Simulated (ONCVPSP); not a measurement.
# How the radius of the p waves shapes an ONCV potential for In

Aim: generate and test one potential in full, then change the radius of the p waves and see what happens to hardness, ghosts and transferability.

Method: ONCVPSP 4.0.1, LDA (Perdew-Wang 92), scalar-relativistic.

1 further run of the same task is left out (it didn't finish).

### Step 1. Starting point

The settings as typed:

| Item | Value |
| --- | --- |
| element | indium (In, Z = 49) |
| type | optimised norm-conserving Vanderbilt (ONCV) |
| frozen core | [Kr] |
| valence charge | 13 |
| reference configuration | 4d10 5s2 5p1 |
| partial waves | 5s: rc 1.85 bohr, ncon 4, nbas 7, qcut 3.7 1/bohr, 2 projectors, debl 1.8 Ha; 5p: rc 2.90 bohr, ncon 3, nbas 6, qcut 2.8 1/bohr, 2 projectors, debl 0.8 Ha; 4d: rc 1.40 bohr, ncon 5, nbas 10, qcut 9.5 1/bohr, 3 projectors, debl 3.1 Ha |
| local potential | polynomial inside 1.20 bohr (lpopt 4, dvloc0 2 Ha) |
| core correction | not asked for |

The outer shells as boxes (Hund's rule for the drawing; the calculation is spin-unpolarised):

```
[Kr] core
4d [↑↓][↑↓][↑↓][↑↓][↑↓]
5s [↑↓]
5p [↑ ][  ][  ]
```

### Step 2. Generation of the first potential

The input, In.dat:

```
# ATOM AND REFERENCE CONFIGURATION
# atsym  z   nc   nv     iexc    psfile
  In 49.00    8    3  -001012      upf
#
#   n    l    f
    1    0    2.00
    2    0    2.00
    2    1    6.00
    3    0    2.00
    3    1    6.00
    3    2   10.00
    4    0    2.00
    4    1    6.00
    4    2   10.00
    5    0    2.00
    5    1    1.00
#
# PSEUDOPOTENTIAL AND OPTIMIZATION
# lmax
    2
#
#   l,   rc,      ep,       ncon, nbas, qcut
    0    1.85    0.00    4    7    3.70
    1    2.90    0.00    3    6    2.80
    2    1.40    0.00    5   10    9.50
#
# LOCAL POTENTIAL
# lloc, lpopt,  rc(5),   dvloc0
    4    4    1.20    2.00
#
# VANDERBILT-KLEINMAN-BYLANDER PROJECTORs
# l, nproj, debl
    0    2    1.80
    1    2    0.80
    2    3    3.10
#
# MODEL CORE CHARGE
# icmod, fcfact, rcfact
    0    0.00    0.00
#
# LOG DERIVATIVE ANALYSIS
# epsh1, epsh2, depsh
   -2.00    5.00    0.02
#
# OUTPUT GRID
# rlmax, drl
    6.00    0.01
#
# TEST CONFIGURATIONS
# ncnf
    4
# nvcnf
#   n    l    f
    3
    4    2   10.00
    5    0    2.00
    5    1    0.00
#
    3
    4    2   10.00
    5    0    1.00
    5    1    0.00
#
    3
    4    2   10.00
    5    0    0.00
    5    1    0.00
#
    3
    4    2   10.00
    5    0    0.00
    5    1    3.00
#
```

Command:

```sh
$ oncvpsp.x < In.dat > In.out
```

What the program wrote to In.out (without the consistency checks and plot data):

```text
ONCVPSP  (Optimized Norm-Conservinng Vanderbilt PSeudopotential)
scalar-relativistic version 4.0.1

#   n    l    f        energy (Ha)
    1    0    2.00    -1.0187332E+03
    2    0    2.00    -1.5256709E+02
    2    1    6.00    -1.3702277E+02
    3    0    2.00    -2.8931181E+01
    3    1    6.00    -2.3840476E+01
    3    2   10.00    -1.5912643E+01
    4    0    2.00    -4.3903327E+00
    4    1    6.00    -2.8683547E+00
    4    2   10.00    -6.8785574E-01
    5    0    2.00    -3.1170944E-01
    5    1    1.00    -9.9150108E-02

Reference configufation results
  iterations    23
  all-electron total energy (Ha)   -5.87644709D+03

Begin loop to  construct optimized pseudo wave functions
and semi-local pseudopoentials for all angular momenta

   Wellstate for l =  0  n =  6
     eigenvalue =   1.4883
     asymptotic potential =   1.9883
     half-point radius =  3.0354

Calculating optimized projector #   1

 for l=   0

    Fraction of norm inside rc  0.218270
    Optimizing pswf for qcut=   3.69 a_B^-1,  ecut=   6.81 Ha
    Residual kinetic energy error=  4.77D-04 Ha

    Energy error per electron        Cutoff
         Ha          eV             Ha
         0.01000     0.27211        3.58
         0.00100     0.02721        5.57
         0.00010     0.00272       31.09
         0.00001     0.00027       39.45

Calculating optimized projector #   2

 for l=   0

    Fraction of norm inside rc  0.210400
    Optimizing pswf for qcut=   3.69 a_B^-1,  ecut=   6.81 Ha
    Residual kinetic energy error=  6.50D-03 Ha

    Energy error per electron        Cutoff
         Ha          eV             Ha
         0.01000     0.27211        6.51
         0.00100     0.02721        7.85
         0.00010     0.00272        9.28
         0.00001     0.00027       42.09

   Wellstate for l =  1  n =  6
     eigenvalue =   0.7008
     asymptotic potential =   1.2008
     half-point radius =  4.6754

Calculating optimized projector #   1

 for l=   1

    Fraction of norm inside rc  0.354294
    Optimizing pswf for qcut=   2.80 a_B^-1,  ecut=   3.93 Ha
    Residual kinetic energy error=  1.18D-04 Ha

    Energy error per electron        Cutoff
         Ha          eV             Ha
         0.01000     0.27211        0.91
         0.00100     0.02721        1.70
         0.00010     0.00272        4.23
         0.00001     0.00027       13.75

Calculating optimized projector #   2

 for l=   1

    Fraction of norm inside rc  0.298385
    Optimizing pswf for qcut=   2.80 a_B^-1,  ecut=   3.93 Ha
    Residual kinetic energy error=  1.35D-03 Ha

    Energy error per electron        Cutoff
         Ha          eV             Ha
         0.01000     0.27211        2.29
         0.00100     0.02721        3.99
         0.00010     0.00272        8.41
         0.00001     0.00027       15.92

   Wellstate for l =  2  n =  6
     eigenvalue =   2.4121
     asymptotic potential =   2.9121
     half-point radius =  3.2783

   Wellstate for l =  2  n =  7
     eigenvalue =   5.5121
     asymptotic potential =   6.0121
     half-point radius =  2.9684

Calculating optimized projector #   1

 for l=   2

    Fraction of norm inside rc  0.724240
    Optimizing pswf for qcut=   9.51 a_B^-1,  ecut=  45.24 Ha
    Residual kinetic energy error=  4.13D-05 Ha

    Energy error per electron        Cutoff
         Ha          eV             Ha
         0.01000     0.27211       29.96
         0.00100     0.02721       37.16
         0.00010     0.00272       43.02
         0.00001     0.00027       86.55

Calculating optimized projector #   2

 for l=   2

    Fraction of norm inside rc  0.070881
    Optimizing pswf for qcut=   9.51 a_B^-1,  ecut=  45.24 Ha
    Residual kinetic energy error=  4.67D-05 Ha

    Energy error per electron        Cutoff
         Ha          eV             Ha
         0.01000     0.27211       28.19
         0.00100     0.02721       36.58
         0.00010     0.00272       43.18
         0.00001     0.00027       63.07

Calculating optimized projector #   3

 for l=   2

    Fraction of norm inside rc  0.079804
    Optimizing pswf for qcut=   9.51 a_B^-1,  ecut=  45.24 Ha
    Residual kinetic energy error=  1.92D-04 Ha

    Energy error per electron        Cutoff
         Ha          eV             Ha
         0.01000     0.27211       32.01
         0.00100     0.02721       40.26
         0.00010     0.00272       47.13
         0.00001     0.00027       70.63

Construct Vanderbilt / Kleinmman-Bylander projectors

B matrix Hermiticity error, ll=   0
   1   2    1.3613E-04

  Orthonormal projector coefficients  6.5914E+00  2.9857E+00

B matrix Hermiticity error, ll=   1
   1   2    3.4710E-05

  Orthonormal projector coefficients  3.7974E+00  3.5207E-01

B matrix Hermiticity error, ll=   2
   1   2   -4.1236E-04
   1   3    6.8613E-04
   2   3    2.0685E-04

  Orthonormal projector coefficients -6.2453E+02 -4.6529E+00 -1.1666E+00

Pseudoatom total energy  -56.473811

Diagnostic tests using Vanderbilt-Kleinman-Bylander pseudopotentials
  1 or more projectors used as specified by nproj input data

   l    rcore       rmatch      e in        delta e   norm test  slope test

   0   1.8607365   1.9172325  -0.3117094  -0.0000001   1.0000319   1.0000194
run_diag: lschvkbbe ERROR   2   1   0  60  1.48829056E+00  1.28946150E+00
   0   1.8607365   1.9172325   1.4882906  -0.1988291   0.1531820   0.2010123

   1   2.9142945   3.0027788  -0.0991501   0.0000105   1.0000418   1.0008305
   1   2.9142945   3.0027788   0.7008499  -0.0000004   1.0001407   1.0001407

   2   1.4046877   1.4473371  -0.6878557   0.0003560   1.0002773   1.0006728
   2   1.4046877   1.4473371   2.4121443   0.0000813   1.0003501   1.0003501
   2   1.4046877   1.4473371   5.5121442   0.0019108   0.9998292   0.9998292

 Testing for bound ghosts
   n   l    E NL Schr. Eq   E Basis Diag.   E Cutoff

       0                       -2.020126     53.66  WARNING - GHOST(-)
   1   0       -0.311710       -0.301185     53.66

   2   1       -0.099140       -0.095897     18.02

       2                     -498.374037    343.55  WARNING - GHOST(-)
   3   2       -0.687500       -0.686266    343.55

 Testing for highly-localized positive-energy ghosts
       l    <radius>/rc     E Basis Diag.   E Cutoff

       1        0.899071        1.738609     18.02  WARNING - GHOST(+)

       2        0.322398       65.897867    343.55  WARNING - GHOST(+)

       2        0.351921      110.443782    343.55  WARNING - GHOST(+)

       2        0.771359      176.658686    343.55  WARNING - GHOST(+)

Test configuration 0

   n   l     f        eae           eps        diff
   1   0  2.0000-1018.73317002
   2   0  2.0000 -152.56709175
   2   1  6.0000 -137.02277039
   3   0  2.0000  -28.93118056
   3   1  6.0000  -23.84047632
   3   2 10.0000  -15.91264347
   4   0  2.0000   -4.39033271
   4   1  6.0000   -2.86835474
   4   2 10.0000   -0.68785574   -0.68749975    3.56D-04
   5   0  2.0000   -0.31170944   -0.31170955   -1.07D-07
   5   1  1.0000   -0.09915011   -0.09913962    1.05D-05

    Total energies and differences
      AE_ref= -5.87644709D+03  AE_tst= -5.87644709D+03  dif=  0.00D+00
      PS_ref= -5.64738114D+01  PS_tst= -5.64738114D+01  dif=  3.55D-14
      PSP excitation error= -3.55D-14

Test configuration 1

   n   l     f        eae           eps        diff
   1   0  2.0000-1019.01264855
   2   0  2.0000 -152.84497095
   2   1  6.0000 -137.30084937
   3   0  2.0000  -29.20893365
   3   1  6.0000  -24.11824509
   3   2 10.0000  -16.19032424
   4   0  2.0000   -4.66820987
   4   1  6.0000   -3.14633634
   4   2 10.0000   -0.96492445   -0.96454681    3.78D-04
   5   0  2.0000   -0.56235189   -0.56264713   -2.95D-04

    Total energies and differences
      AE_ref= -5.87644709D+03  AE_tst= -5.87624171D+03  dif=  2.05D-01
      PS_ref= -5.64738114D+01  PS_tst= -5.62683109D+01  dif=  2.06D-01
      PSP excitation error= -1.22D-04

Test configuration 2

psatom: WARNING lschvkbb convergence error n,l,iter=   1   0  39
ea(ii),et,emin,emax -7.016484E-01 -7.148456E-01 -7.148456E-01 -7.148456E-01
run_config: WARNING for fully non-local PS atom, stg. 1
 WARNING no output for configuration 3

Test configuration 3

psatom: WARNING lschvkbb convergence error n,l,iter=   2   1   4
ea(ii),et,emin,emax -1.068436E-01 -1.175279E-01 -1.175279E-01 -1.175279E-01
run_config: WARNING for fully non-local PS atom, stg. 1
 WARNING no output for configuration 4

Test configuration 4

   n   l     f        eae           eps        diff
   1   0  2.0000-1018.84996730
   2   0  2.0000 -152.68125279
   2   1  6.0000 -137.13680535
   3   0  2.0000  -29.04696323
   3   1  6.0000  -23.95619473
   3   2 10.0000  -16.02808066
   4   0  2.0000   -4.50703026
   4   1  6.0000   -2.98483232
   4   2 10.0000   -0.79981124   -0.79568761    4.12D-03
   5   1  3.0000   -0.14656746   -0.14647998    8.75D-05

    Total energies and differences
      AE_ref= -5.87644709D+03  AE_tst= -5.87600004D+03  dif=  4.47D-01
      PS_ref= -5.64738114D+01  PS_tst= -5.60275816D+01  dif=  4.46D-01
      PSP excitation error=  8.14D-04
```

It took 4 s on 1 thread, shared host.

Partial waves on a coarse radial grid (AE all-electron, PS pseudo):

```tsv
r (bohr)	5s AE	5s PS
0.145	-0.0098	0.0020
0.290	0.1969	0.0082
0.435	-0.0725	0.0243
0.580	-0.2935	0.0565
0.725	-0.3134	0.1075
0.870	-0.1917	0.1743
1.015	-0.0109	0.2508
1.160	0.1744	0.3312
1.305	0.3373	0.4130
1.450	0.4677	0.4943
1.595	0.5648	0.5701
1.740	0.6318	0.6320
1.885	0.6732	0.6731
2.030	0.6937	0.6937
2.175	0.6978	0.6978
2.320	0.6893	0.6893
2.465	0.6714	0.6714
2.610	0.6467	0.6467
2.755	0.6174	0.6173
2.900	0.5849	0.5849
3.045	0.5508	0.5507
3.190	0.5159	0.5158
3.335	0.4810	0.4810
3.480	0.4467	0.4467
3.625	0.4135	0.4135
3.770	0.3816	0.3816
```

### Step 3. The configuration tests of the same run

2 tests gave no usable energy difference (4d10 5s1 5p0; 4d10 5s0 5p0).

Excitation and ionisation energies from 4d10 5s2 5p1, with the error of the potential.

| valence configuration | charge | ΔE all-electron (eV) | error AE − PS (meV) |
| --- | --- | --- | --- |
| 4d10 5s2 5p0 | +1 | 5.589 | -3.3 |
| 4d10 5s0 5p3 | 0 | 12.165 | +22 |

### Step 4. Scattering by logarithmic derivatives

Taken from the files of the generation run. The phase is arctan(r·R′/R) of the radial function R, unwrapped, with energies in Ha. A pole is an energy at which the radial function vanishes at the test radius. The pseudo phase is shifted by a multiple of π to meet the all-electron one at the reference energy. Levels narrower than the energy grid can be missing from the poles. The last column is the largest difference on the grid between −0.5 and +0.5 Ha.

```tsv
channel	radius (bohr)	reference (Ha)	poles AE	poles PS	window around the reference with phases within 0.05 rad (Ha)	largest difference near zero (rad)
s	1.88	-0.31	2.84	2.86	above -1.7	0.000
p	2.95	-0.10	0.65, 3.90	0.65, 1.83, 4.19	below 1.5	0.000
d	1.42	-0.69	0.70	0.70	the whole range	0.000
```

Phases (rad) along the scan:

```tsv
E (Ha)	s AE	s PS	p AE	p PS
-1.98	1.108	1.409	1.347	1.347
-1.62	1.004	1.040	1.312	1.311
-1.26	0.834	0.848	1.254	1.253
-0.90	0.528	0.534	1.142	1.141
-0.54	0.001	0.002	0.818	0.818
-0.18	-0.591	-0.591	-0.535	-0.535
0.18	-0.972	-0.972	-1.323	-1.323
0.54	-1.182	-1.182	-1.531	-1.532
0.90	-1.307	-1.307	-1.651	-1.651
1.26	-1.389	-1.389	-1.784	-1.789
1.62	-1.447	-1.447	-2.093	-2.345
1.98	-1.492	-1.491	-3.575	-5.258
2.34	-1.528	-1.528	-4.365	-7.241
2.70	-1.559	-1.558	-4.540	-7.606
3.06	-1.588	-1.586	-4.617	-7.718
3.42	-1.615	-1.612	-4.665	-7.776
3.78	-1.643	-1.638	-4.702	-7.817
4.14	-1.673	-1.664	-4.734	-7.849
4.50	-1.706	-1.693	-4.769	-7.881
4.86	-1.748	-1.726	-4.813	-7.917
```

### Step 5. Convergence and ghost test

Read off the output, the cutoffs (Ha) at which the residual kinetic energy of the hardest occupied pseudo-wave falls to 1 and 0.1 mHa per electron: 37 Ha and 43 Ha.

The program's own ghost test: GHOST(-) flagged for s at -55.0 eV, d at -13561.4 eV; GHOST(+) flagged for p at 47.3 eV, d at 1793.2 eV, d at 3005.3 eV, d at 4807.1 eV.

Cutoff (Ha) at which the first wave of each channel reaches a given error (Ha per electron):

```tsv
error	s	p	d
1.0e-02	3.6	0.9	30.0
3.2e-03	4.5	1.3	33.8
1.0e-03	5.6	1.7	37.2
3.2e-04	16.5	2.9	40.1
1.0e-04	31.1	4.2	43.0
3.2e-05	35.2	10.6	47.7
1.0e-05	39.5	13.7	86.6
```

(Part 1 of 2 ends here.)
